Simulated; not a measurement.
# YHgTe2: one candidate of a structure search

Aim: relax a trial structure of YHgTe2 and see where it ends.

Method: DFT PBE, scalar-relativistic, plane waves, PAW.

### Step 1. The structure to begin with

The structure is tetragonal, space group P-4m2 (No. 115). The conventional cell has a = 4.767 Å, b = 4.767 Å, c = 6.716 Å, α = 90.00°, β = 90.00°, γ = 90.00°. Around Y (site symmetry -4m2) lie 4 Te at 2.85 Å. Hg (site symmetry -4m2) is surrounded by 4 Te at 2.98 Å. Te (site symmetry 2mm) is surrounded by 2 Y at 2.85 Å and 2 Hg at 2.98 Å.

Structure file:

```
Y Hg Te
1.0
     4.76661    0.00000    0.00000
     0.00000    4.76661    0.00000
     0.00000    0.00000    6.71577
Y Hg Te
1 1 2
Direct
  0.00000 0.00000 0.00000
  0.50000 0.50000 0.50000
  0.00000 0.50000 0.23337
  0.50000 0.00000 0.76663
```

A structure generator made this guess: species swapped into a database cell of AlInSb2 (P-4m2, No. 115), with Y on the Al sites, Hg on the In sites and Te on the Sb sites. The dimensions are guesses.

### Step 2. Probe: one point on a coarse mesh

The input, input.yaml:

```yaml
crystal:
  lattice:
    - [4.76661443, 0.0, 0.0]
    - [0.0, 4.76661443, 0.0]
    - [0.0, 0.0, 6.71577456]
  atoms:
    - { symbol: "Y", position: [0.0, 0.0, 0.0] }
    - { symbol: Hg, position: [0.5, 0.5, 0.5] }
    - { symbol: Te, position: [0.0, 0.5, 0.23336537] }
    - { symbol: Te, position: [0.5, 0.0, 0.76663463] }
basis:
  ecutwfc: 420
kpoints:
  mp_grid: { grid: [4, 4, 4] }
hamiltonian:
  xc: pbe
scf:
  occupations: { method: gaussian, width: 0.1 }
  lower_state_search: "off"
output:
  forces: true
  stress: true
  eigenvalues: true
```

Run with:

```sh
$ dft run input.yaml --threads 1 --pin off --max-ram 2560MiB --backend cpu --events-out ev --progress --plain --runs-dir out
```

Output, cut to the lines that bear on the results:

```text
[...]
SCF converged after 9 iterations
Free energy (F): -31624.272226 eV
[...]
E sigma→0 (E₀):  -31624.258722 eV
Entropy (-TS):   -0.027009 eV (-6.752 meV/atom)
Fermi energy:    7.771834 eV
[...]
--- Forces (eV/Å), atoms counted from 1 ---
  atom   1  Y     -0.00000000     0.00000000     0.00000000
  atom   2  Hg     0.00000000    -0.00000000    -0.00000000
  atom   3  Te    -0.00000000     0.00000000     0.59014188
  atom   4  Te     0.00000000     0.00000000    -0.59014188
[...]
--- Stress (GPa, compression-positive) ---
        4.033292      -0.000000       0.000000
       -0.000000       4.033292      -0.000000
        0.000000      -0.000000       3.772302
  P = ⅓ Tr σ = 3.9463 GPa (39.463 kbar)
--- Band table (eV; the first three rows and the last of 18) ---
[...]
```

Run time: 9.5 s. Hardware: 1 thread of Arm Neoverse V1, shared host; peak memory 0.39 GiB.

The probe gives pressure 3.9 GPa, largest force 0.59 eV/Å, gap on this mesh none (metal). A guess like this is first relaxed loosely on the coarse mesh.

### Step 3. Rough relaxation on the coarse mesh

Edit input.yaml of step 2 so:

```diff
@@ -23 +23,6 @@
   eigenvalues: true
+relax:
+  adjacent_minimum: "off"
+  f_tol: 0.04
+  max_steps: 70
+  cell: { stress_tol: 0.4 }
```

Run with:

```sh
$ dft run input.yaml --threads 1 --pin off --max-ram 2560MiB --backend cpu --events-out ev --progress --plain --runs-dir out
```

Output:

```text
Warning: RAYON_NUM_THREADS=1 ignored (pool sized by the plan → 1); use --threads N
Engine: dft, aarch64-unknown-linux-gnu
Pseudopotentials: kind: paw
Pseudopotential: Y, paw, valence charge 11, recommended cutoff 420 eV (normal), Y.paw
Pseudopotential: Hg, paw, valence charge 20, recommended cutoff 420 eV (normal), Hg.paw
Pseudopotential: Te, paw, valence charge 16, recommended cutoff 420 eV (normal), Te.paw
Functional definition: PBE
  parameter kappa = 0.804
  parameter beta = 0.06672455060314922
  exchange = pbe_x(kappa = kappa, mu = beta*pi^2/3)
  correlation = pbe_c(beta = beta)
Crystal: 4 atoms, lattice volume = 152.587 Å³
Basis set: ecut = 420 eV, 2983 PW (Γ), exchange–correlation on 64×64×90 points (8 copies of the dense FFT grid, shifted against one another)
Bands: 38, of which v1, the nominal top of the filled ones, is band 32 counted from 1 (31 counted from 0)
Symmetry: 8 space group operations
Space group: P-4m2 (ITA 115), of the structure as read, at distance tolerance 5.3e-5 Å
k-points: 18 of 64 (time reversal used)
Non-local potential: Y, projectors of the file, l = 0: 3, l = 1: 2, l = 2: 2, l = 3: 1
Non-local potential: Hg, projectors of the file, l = 0: 3, l = 1: 2, l = 2: 2, l = 3: 1
Non-local potential: Te, projectors of the file, l = 0: 2, l = 1: 2, l = 2: 2, l = 3: 2
PAW form: soft (Blöchl's): semilocal exchange-correlation on the pseudo side does not see the compensation charge
PAW one-centre angular grid: Y, 590 points (default); XC on 64 Gauss nodes
PAW one-centre angular grid: Hg, 590 points (default); XC on 64 Gauss nodes
PAW one-centre angular grid: Te, 590 points (default); XC on 64 Gauss nodes
Initial density: superposition of atomic densities (neutral atoms: chi_scale 0, normalization atom), corrected by the library's trained network
Initial wavefunctions: pseudopotential atomic-orbital guess
Functional: x = pbe(κ = 0.804, μ = 0.2195149727645171), c = pbe(β = 0.06672455060314922)
SCF iter   1: F=—  HF=-31624.276601 eV  |F-HF|=—  |Δ(HF+E_count)|=         —  Δρ=2.89e-3  dr2=3.72e-2  ethr=1.77e-3  ⟨swp⟩=6.3  Hψ=2663  notcnv=0
preconditioner: auto → LDOS  [metal: Δε(μ)=0.031 eV  Ē_g=7.754 eV  σ=0.100 eV  W_gap=0.17  n_scr=36 (ndim 8)  ℏωp=15.6 eV  f_vac=0.158  D(μ)=5.32/eV (n_scr^D=36)  β→1.0]
SCF iter   2: F=—  HF=-31624.274613 eV  |F-HF|=—  |Δ(HF+E_count)|=   1.99e-3  Δρ=1.71e-3  dr2=9.85e-3  ethr=5.91e-5  ⟨swp⟩=2.0  Hψ=1110  notcnv=0
SCF iter   3: F=—  HF=-31624.274190 eV  |F-HF|=—  |Δ(HF+E_count)|=   4.23e-4  Δρ=1.41e-3  dr2=9.14e-3  ethr=1.56e-5  ⟨swp⟩=2.0  Hψ=1141  notcnv=0
SCF iter   4: F=—  HF=-31624.272541 eV  |F-HF|=—  |Δ(HF+E_count)|=   1.65e-3  Δρ=6.19e-4  dr2=1.08e-3  ethr=1.45e-5  ⟨swp⟩=2.0  Hψ=1141  notcnv=0
SCF iter   5: F=—  HF=-31624.272234 eV  |F-HF|=—  |Δ(HF+E_count)|=   3.07e-4  Δρ=2.00e-4  dr2=1.18e-4  ethr=1.72e-6  ⟨swp⟩=2.0  Hψ=1142  notcnv=0
SCF iter   6: F=—  HF=-31624.272237 eV  |F-HF|=—  |Δ(HF+E_count)|=   3.19e-6  Δρ=1.25e-4  dr2=2.63e-5  ethr=1.88e-7  ⟨swp⟩=2.0  Hψ=1107  notcnv=0
SCF iter   7: F=—  HF=-31624.272226 eV  |F-HF|=—  |Δ(HF+E_count)|=   1.13e-5  Δρ=3.87e-5  dr2=2.78e-6  ethr=4.17e-8  ⟨swp⟩=2.0  Hψ=1216  notcnv=0
SCF iter   8: F=—  HF=-31624.272226 eV  |F-HF|=—  |Δ(HF+E_count)|=   4.06e-7  Δρ=1.18e-5  dr2=3.11e-7  ethr=4.41e-9  ⟨swp⟩=2.0  Hψ=1214  notcnv=0
SCF iter   9: F=-31624.272226 eV  HF=-31624.272226 eV  |F-HF|=7.06e-9  |Δ(HF+E_count)|=   1.60e-8  Δρ=3.32e-6  dr2=2.29e-8  ethr=1.59e-10  ⟨swp⟩=10.5  Hψ=2967  notcnv=0
SCF 1 converged in 9 iterations: F = -31624.272226 eV  dr2 = 2.29e-8
relax step   1: F+E_penalty+E_count = -31624.27222628 eV  Δ(F+E_penalty+E_count) = +0.000e0 eV  max|allowed force component| = 5.901e-1 eV/Å  Δτ_max = 0.0000 Å  P = +3.946 GPa  Ω = 152.587 Å³  (9 SCF iters, dr2 threshold 1.00e-7 eV, accepted)
Crystal: 4 atoms, lattice volume = 175.815 Å³
Basis set: ecut = 420 eV, 3459 PW (Γ), exchange–correlation on 64×64×90 points (8 copies of the dense FFT grid, shifted against one another)
Initial density: handed on by an earlier stage of this run
Initial wavefunctions: those handed on with the density
iter 1 solved again at ethr=2.18e-3 eV; its pass at ethr=3.10e-3 eV (dr2=1.37e0 eV) is discarded
SCF iter   1: F=—  HF=-31624.675248 eV  |F-HF|=—  |Δ(HF+E_count)|=         —  Δρ=1.17e-2  dr2=1.39e0  ethr=2.18e-3  ⟨swp⟩=1.1  Hψ=3533  notcnv=0
preconditioner: auto → LDOS  [metal: Δε(μ)=0.075 eV  Ē_g=7.823 eV  σ=0.100 eV  W_gap=0.40  n_scr=36 (ndim 8)  ℏωp=14.6 eV  f_vac=0.209  D(μ)=1.67/eV (n_scr^D=6)  β→1.0]
SCF iter   2: F=—  HF=-31624.431713 eV  |F-HF|=—  |Δ(HF+E_count)|=   2.44e-1  Δρ=8.41e-3  dr2=3.34e-1  ethr=2.18e-3  ⟨swp⟩=3.6  Hψ=1041  notcnv=0
SCF iter   3: F=—  HF=-31624.381033 eV  |F-HF|=—  |Δ(HF+E_count)|=   5.07e-2  Δρ=3.61e-3  dr2=7.65e-2  ethr=5.30e-4  ⟨swp⟩=2.9  Hψ=1465  notcnv=0  defer=23
SCF iter   4: F=—  HF=-31624.368166 eV  |F-HF|=—  |Δ(HF+E_count)|=   1.29e-2  Δρ=1.34e-3  dr2=7.71e-3  ethr=1.21e-4  ⟨swp⟩=3.0  Hψ=1150  notcnv=0  defer=23
SCF iter   5: F=—  HF=-31624.366712 eV  |F-HF|=—  |Δ(HF+E_count)|=   1.45e-3  Δρ=3.28e-4  dr2=2.55e-4  ethr=1.22e-5  ⟨swp⟩=2.1  Hψ=935  notcnv=0  defer=23
SCF iter   6: F=—  HF=-31624.366780 eV  |F-HF|=—  |Δ(HF+E_count)|=   6.77e-5  Δρ=1.01e-4  dr2=2.46e-5  ethr=4.05e-7  ⟨swp⟩=2.2  Hψ=996  notcnv=0  defer=23
SCF iter   7: F=—  HF=-31624.366780 eV  |F-HF|=—  |Δ(HF+E_count)|=   4.97e-7  Δρ=4.18e-5  dr2=3.02e-6  ethr=3.90e-8  ⟨swp⟩=3.0  Hψ=1248  notcnv=0  defer=23
SCF iter   8: F=-31624.366780 eV  HF=-31624.366780 eV  |F-HF|=9.01e-8  |Δ(HF+E_count)|=   3.02e-7  Δρ=1.08e-5  dr2=2.82e-7  ethr=6.35e-10  ⟨swp⟩=11.4  Hψ=3246  notcnv=0
SCF 2 converged in 8 iterations: F = -31624.366780 eV  dr2 = 2.82e-7
relax step   2: F+E_penalty+E_count = -31624.36677966 eV  Δ(F+E_penalty+E_count) = -9.455e-2 eV  max|allowed force component| = 6.234e-1 eV/Å  Δτ_max = 0.1713 Å  P = -1.578 GPa  Ω = 175.815 Å³  energy of the carried Pulay correction = -2.637e-3 eV  (8 SCF iters, dr2 threshold 4.00e-7 eV, accepted)
Crystal: 4 atoms, lattice volume = 170.055 Å³
Basis set: ecut = 420 eV, 3331 PW (Γ), exchange–correlation on 64×64×90 points (8 copies of the dense FFT grid, shifted against one another)
iter 1 solved again at ethr=2.07e-4 eV; its pass at ethr=3.10e-3 eV (dr2=1.30e-1 eV) is discarded
SCF iter   1: F=—  HF=-31624.509656 eV  |F-HF|=—  |Δ(HF+E_count)|=         —  Δρ=4.33e-3  dr2=1.31e-1  ethr=2.07e-4  ⟨swp⟩=1.0  Hψ=3594  notcnv=0
preconditioner: auto → LDOS  [insulator: Δε(μ)=0.123 eV  Ē_g=7.215 eV  σ=0.100 eV  W_gap=0.61  n_scr=36 (ndim 8)  ℏωp=14.8 eV  f_vac=0.178  D(μ)=4.10/eV (n_scr^D=28)  ε∞_Penn≈5.2  β→1.0]
SCF iter   2: F=—  HF=-31624.486669 eV  |F-HF|=—  |Δ(HF+E_count)|=   2.30e-2  Δρ=1.88e-3  dr2=1.59e-2  ethr=2.07e-4  ⟨swp⟩=2.0  Hψ=861  notcnv=0
SCF iter   3: F=—  HF=-31624.485366 eV  |F-HF|=—  |Δ(HF+E_count)|=   1.30e-3  Δρ=1.00e-3  dr2=4.56e-3  ethr=2.52e-5  ⟨swp⟩=2.1  Hψ=848  notcnv=0
SCF iter   4: F=—  HF=-31624.484869 eV  |F-HF|=—  |Δ(HF+E_count)|=   4.96e-4  Δρ=7.90e-4  dr2=1.46e-3  ethr=7.24e-6  ⟨swp⟩=2.0  Hψ=1232  notcnv=0
SCF iter   5: F=—  HF=-31624.484449 eV  |F-HF|=—  |Δ(HF+E_count)|=   4.20e-4  Δρ=2.03e-4  dr2=8.96e-5  ethr=2.31e-6  ⟨swp⟩=2.0  Hψ=1225  notcnv=0
SCF iter   6: F=—  HF=-31624.484511 eV  |F-HF|=—  |Δ(HF+E_count)|=   6.19e-5  Δρ=8.08e-5  dr2=1.58e-5  ethr=1.42e-7  ⟨swp⟩=2.0  Hψ=1237  notcnv=0
SCF iter   7: F=—  HF=-31624.484508 eV  |F-HF|=—  |Δ(HF+E_count)|=   3.14e-6  Δρ=2.33e-5  dr2=1.69e-6  ethr=2.51e-8  ⟨swp⟩=2.0  Hψ=1163  notcnv=0
SCF iter   8: F=-31624.484508 eV  HF=-31624.484508 eV  |F-HF|=4.54e-8  |Δ(HF+E_count)|=   1.91e-8  Δρ=9.46e-6  dr2=1.89e-7  ethr=6.35e-10  ⟨swp⟩=7.6  Hψ=2976  notcnv=0
SCF 3 converged in 8 iterations: F = -31624.484508 eV  dr2 = 1.89e-7
relax step   3: F+E_penalty+E_count = -31624.48450800 eV  Δ(F+E_penalty+E_count) = -1.177e-1 eV  max|allowed force component| = 9.612e-2 eV/Å  Δτ_max = 0.1109 Å  P = -0.179 GPa  Ω = 170.055 Å³  energy of the carried Pulay correction = -2.018e-3 eV  (8 SCF iters, dr2 threshold 4.00e-7 eV, accepted)
Crystal: 4 atoms, lattice volume = 169.518 Å³
Basis set: ecut = 420 eV, 3307 PW (Γ), exchange–correlation on 64×64×90 points (8 copies of the dense FFT grid, shifted against one another)
iter 1 solved again at ethr=4.66e-6 eV; its pass at ethr=3.10e-3 eV (dr2=2.94e-3 eV) is discarded
SCF iter   1: F=—  HF=-31624.487536 eV  |F-HF|=—  |Δ(HF+E_count)|=         —  Δρ=7.07e-4  dr2=2.88e-3  ethr=4.66e-6  ⟨swp⟩=2.2  Hψ=2852  notcnv=0
preconditioner: auto → LDOS  [insulator: Δε(μ)=0.123 eV  Ē_g=7.372 eV  σ=0.100 eV  W_gap=0.61  n_scr=36 (ndim 8)  ℏωp=14.8 eV  f_vac=0.184  D(μ)=3.82/eV (n_scr^D=28)  ε∞_Penn≈5.0  β→1.0]
SCF iter   2: F=—  HF=-31624.486999 eV  |F-HF|=—  |Δ(HF+E_count)|=   5.37e-4  Δρ=3.06e-4  dr2=3.46e-4  ethr=4.57e-6  ⟨swp⟩=2.0  Hψ=773  notcnv=0
SCF iter   3: F=—  HF=-31624.487020 eV  |F-HF|=—  |Δ(HF+E_count)|=   2.09e-5  Δρ=2.08e-4  dr2=9.91e-5  ethr=5.49e-7  ⟨swp⟩=2.4  Hψ=1246  notcnv=0
SCF iter   4: F=—  HF=-31624.487000 eV  |F-HF|=—  |Δ(HF+E_count)|=   1.92e-5  Δρ=1.17e-4  dr2=4.72e-5  ethr=1.57e-7  ⟨swp⟩=2.0  Hψ=1234  notcnv=0
SCF iter   5: F=—  HF=-31624.486990 eV  |F-HF|=—  |Δ(HF+E_count)|=   9.99e-6  Δρ=3.15e-5  dr2=3.10e-6  ethr=7.49e-8  ⟨swp⟩=2.0  Hψ=894  notcnv=0
SCF iter   6: F=—  HF=-31624.486990 eV  |F-HF|=—  |Δ(HF+E_count)|=   3.79e-7  Δρ=1.16e-5  dr2=4.54e-7  ethr=4.92e-9  ⟨swp⟩=2.0  Hψ=914  notcnv=0
SCF iter   7: F=-31624.486990 eV  HF=-31624.486990 eV  |F-HF|=4.84e-8  |Δ(HF+E_count)|=   5.33e-8  Δρ=6.21e-6  dr2=7.66e-8  ethr=6.35e-10  ⟨swp⟩=6.7  Hψ=2697  notcnv=0
SCF 4 converged in 7 iterations: F = -31624.486990 eV  dr2 = 7.66e-8
relax step   4: F+E_penalty+E_count = -31624.48698996 eV  Δ(F+E_penalty+E_count) = -2.482e-3 eV  max|allowed force component| = 2.204e-3 eV/Å  Δτ_max = 0.0214 Å  P = +0.047 GPa  Ω = 169.518 Å³  energy of the carried Pulay correction = -1.960e-3 eV  (7 SCF iters, dr2 threshold 4.00e-7 eV, accepted)
Basis set: ecut = 420 eV, 3307 PW (Γ), exchange–correlation on 72×72×96 points (8 copies of the dense FFT grid, shifted against one another)
Initial wavefunctions: pseudopotential atomic-orbital guess (no wavefunctions were taken with the density)
iter 1 solved again at ethr=1.03e-7 eV; its pass at ethr=3.10e-3 eV (dr2=6.46e-5 eV) is discarded
SCF iter   1: F=—  HF=-31624.481000 eV  |F-HF|=—  |Δ(HF+E_count)|=         —  Δρ=3.19e-4  dr2=8.43e-6  ethr=1.03e-7  ⟨swp⟩=4.0  Hψ=4681  notcnv=0
preconditioner: auto → LDOS  [insulator: Δε(μ)=0.123 eV  Ē_g=7.395 eV  σ=0.100 eV  W_gap=0.61  n_scr=36 (ndim 8)  ℏωp=14.8 eV  f_vac=0.185  D(μ)=3.74/eV (n_scr^D=20)  ε∞_Penn≈5.0  β→1.0]
SCF iter   2: F=—  HF=-31624.488559 eV  |F-HF|=—  |Δ(HF+E_count)|=   7.56e-3  Δρ=2.78e-5  dr2=1.34e-6  ethr=1.34e-8  ⟨swp⟩=2.7  Hψ=1279  notcnv=0
SCF iter   3: F=—  HF=-31624.488560 eV  |F-HF|=—  |Δ(HF+E_count)|=   2.39e-7  Δρ=1.17e-5  dr2=3.98e-7  ethr=2.13e-9  ⟨swp⟩=2.0  Hψ=1237  notcnv=0
SCF iter   4: F=—  HF=-31624.488562 eV  |F-HF|=—  |Δ(HF+E_count)|=   2.55e-6  Δρ=7.02e-6  dr2=9.28e-8  ethr=6.32e-10  ⟨swp⟩=2.0  Hψ=1237  notcnv=0
SCF iter   5: F=—  HF=-31624.488562 eV  |F-HF|=—  |Δ(HF+E_count)|=   2.95e-9  Δρ=2.46e-6  dr2=1.65e-8  ethr=1.47e-10  ⟨swp⟩=2.0  Hψ=1237  notcnv=0
SCF iter   6: F=—  HF=-31624.488562 eV  |F-HF|=—  |Δ(HF+E_count)|=   3.76e-8  Δρ=1.06e-6  dr2=5.67e-9  ethr=2.62e-11  ⟨swp⟩=2.0  Hψ=1164  notcnv=0
SCF iter   7: F=-31624.488562 eV  HF=-31624.488562 eV  |F-HF|=5.53e-10  |Δ(HF+E_count)|=  4.58e-10  Δρ=4.44e-7  dr2=7.98e-10  ethr=4.06e-12  ⟨swp⟩=5.7  Hψ=2407  notcnv=0
SCF 5 converged in 7 iterations: F = -31624.488562 eV  dr2 = 7.98e-10
relax step   5: F+E_penalty+E_count = -31624.48856211 eV  Δ(F+E_penalty+E_count) = -1.572e-3 eV  max|allowed force component| = 2.383e-3 eV/Å  Δτ_max = 0.0000 Å  P = +0.039 GPa  Ω = 169.518 Å³  stress off target by 7.69e-2 GPa  SCF on the basis re-selected at this cell (its energy is not comparable with the rows above)  (7 SCF iters)
basis re-selected at this cell: Δ(F+E_penalty+E_count) = -1.572e-3 eV, ΔP = -0.007 GPa vs the last step (what re-selecting the basis moved, of the pressure what is left beyond the Pulay correction that the steps carried, after the strain that the cell walked since its last selection, with what the two solves' SCF thresholds leave and, on support functions, any second-order correction that the steps lacked; it is no measure of the basis error at this ecutwfc). The dense FFT grid was sized anew with the basis: this SCF ran on 36×36×48 points, the steps before it on 32×32×45, so part of this shift can come from that change (see relax.cell in the input reference). This SCF's stress stands 7.69e-2 GPa from its target on what of the cell is left free (relax.cell.stress_tol is 4.00e-1 GPa) and its largest allowed force component is 2.38e-3 eV/Å (relax.f_tol is 4.00e-2 eV/Å): within both
SCF converged after 7 iterations
Free energy (F): -31624.488562 eV
Harris-Foulkes:  -31624.488562 eV  (|F-HF|=5.53e-10)
Internal energy: -31624.469846 eV  (E = F + TS)
E sigma→0 (E₀):  -31624.479204 eV
Entropy (-TS):   -0.018716 eV (-4.679 meV/atom)
Fermi energy:    6.564448 eV
--- Per-component energies (eV) ---
  E_band       = -1305.093803
  E_kinetic    = 1268.634777
  E_local      = -7882.892860  (includes V_loc(G=0)·N_el)
  E_nonlocal   = -497.383185
  E_hartree    = 3866.046854
  E_xc         = -641.298133
  E_vxc        = -668.033431  (∫ρ·V_xc dr)
  E_paw        = -22095.904843  (= ΣΔE_a)
  E_vpaw       = -1257.513916  (= ΣTr[D̂ρ^β])
  E_aug_tail   = 0.000530  (compensation charges beyond the density's cutoff)
  E_ewald      = -5641.672987
  E_smearing   = -0.018716  (= −TS)
  E_closure    = -0.000000  (closes the sum)
  Σ components = -31624.488562   (vs F -31624.488562, Δ=0.00e0)
--- Forces (eV/Å), atoms counted from 1 ---
  atom   1  Y      0.00000000     0.00000000    -0.00000000
  atom   2  Hg    -0.00000000    -0.00000000     0.00000000
  atom   3  Te     0.00000000     0.00000000     0.00238257
  atom   4  Te     0.00000000     0.00000000    -0.00238257
  max |Σ_I F_I| component: 5.46e-17 eV/Å
--- Stress (GPa, compression-positive) ---
        0.020361      -0.000000       0.000000
       -0.000000       0.020361       0.000000
        0.000000       0.000000       0.076923
  P = ⅓ Tr σ = 0.0392 GPa (0.392 kbar)
--- Band table (eV; the first three rows and the last of 18) ---
  k-point 0: bands = ["-108.0247", "-56.4778", "-56.4778", "-56.4746", "-37.3051", "-30.2103", "-30.2098", "-30.2002", "-30.2002", "-30.1798", "-30.1796", "-30.1548", "-30.1548", "-30.1449", "-30.1442", "-17.3516", "-17.2587", "-17.2587", "-4.8539", "-4.4107", "-0.1160", "-0.1160", "0.0052", "0.0244", "0.1074", "1.9692", "3.8174", "3.8174", "4.3314", "4.7500", "4.7500", "5.4887", "7.6627", "8.0149", "8.2399", "9.9175", "9.9175", "10.2354"]
  k-point 1: bands = ["-108.0247", "-56.4778", "-56.4778", "-56.4746", "-37.3051", "-30.2104", "-30.2097", "-30.2002", "-30.2002", "-30.1797", "-30.1796", "-30.1548", "-30.1548", "-30.1449", "-30.1442", "-17.3517", "-17.2587", "-17.2587", "-4.7931", "-4.4773", "-0.1163", "-0.1163", "-0.0288", "0.0354", "0.1075", "2.0312", "3.7670", "3.7670", "4.0562", "4.8400", "4.8400", "5.9500", "7.6539", "8.0143", "8.5519", "9.5648", "9.5648", "9.5701"]
  k-point 2: bands = ["-108.0247", "-56.4778", "-56.4778", "-56.4746", "-37.3051", "-30.2104", "-30.2097", "-30.2002", "-30.2002", "-30.1797", "-30.1797", "-30.1548", "-30.1548", "-30.1449", "-30.1442", "-17.3517", "-17.2587", "-17.2587", "-4.6658", "-4.6103", "-0.1166", "-0.1166", "-0.0547", "0.0394", "0.1075", "2.0968", "3.7231", "3.7231", "3.8510", "4.9253", "4.9253", "6.4336", "7.6830", "8.0136", "8.7632", "8.9588", "9.3227", "9.3227"]
  k-point 17: bands = ["-108.0247", "-56.4778", "-56.4778", "-56.4746", "-37.3048", "-30.2102", "-30.2102", "-30.2002", "-30.2002", "-30.1798", "-30.1798", "-30.1545", "-30.1526", "-30.1445", "-30.1445", "-17.3453", "-17.2791", "-17.2791", "-4.4075", "-4.4075", "-0.0061", "0.0124", "0.0777", "0.1233", "0.1233", "1.6663", "3.0728", "3.3107", "3.8152", "4.0975", "4.0975", "7.5008", "7.5008", "7.9304", "8.0873", "8.2901", "8.4483", "10.6413"]
--- Relaxed structure (4 steps of the walk, 4 accepted, 1 SCFs on fresh bases) ---
  F+E_penalty+E_count = -31624.48856211 eV   max|allowed force component| = 2.383e-3 eV/Å   (the final SCF, on the basis selected at the relaxed cell)
  cell:  # Å, volume = 169.5178 Å³
    - [4.942669855310885, -4.724376322569881e-34, 1.0263559558143352e-17]
    - [-4.724376322569881e-34, 4.942669855310885, 7.26104429122246e-34]
    - [1.4460526058455284e-17, 1.0230224669131678e-33, 6.938922805546148]
  atoms:
    - { symbol: Y, position: [4.4243001402234736e-33, -3.232365399250027e-33, 2.583057933941138e-19] }
    - { symbol: Hg, position: [0.5, 0.5, 0.5] }
    - { symbol: Te, position: [-2.272444426746952e-19, 0.5, 0.23917645124205109] }
    - { symbol: Te, position: [0.5, -2.9091288593250233e-33, 0.7608235487579488] }
```

Run time: 54 s. Hardware: 1 thread of Arm Neoverse V1, shared host; peak memory 0.43 GiB.

Relaxation path:

| step | E - E(step 1) (eV/cell) | largest force component (eV/Å) | pressure (GPa) | volume (Å³) |
| --- | --- | --- | --- | --- |
| 1 | 0.0000 | 0.5901 | 3.95 | 152.59 |
| 2 | -0.0946 | 0.6234 | -1.58 | 175.81 |
| 3 | -0.2123 | 0.0961 | -0.18 | 170.05 |
| 4 | -0.2148 | 0.0022 | 0.05 | 169.52 |
| 5 | -0.2163 | 0.0024 | 0.04 | 169.52 |

Step 1 is the start. Step 5 repeats the geometry before it on a plane-wave basis chosen anew for that cell, so its energy need not be comparable with the rows above.

|  | before | after | change |
| --- | --- | --- | --- |
| a (Å) | 4.767 | 4.943 | +3.7 % |
| b (Å) | 4.767 | 4.943 | +3.7 % |
| c (Å) | 6.716 | 6.939 | +3.3 % |
| volume (Å³/atom) | 38.15 | 42.38 | +11.1 % |
| shortest distance (Å) | 2.852 | 2.977 | +4.4 % |
| space group (0.01 Å) | P-4m2 | P-4m2 | same |

Forces and stress were held to the start's 8 operations: a distortion of lower symmetry was not tested.

(Part 1 of 2 ends here.)
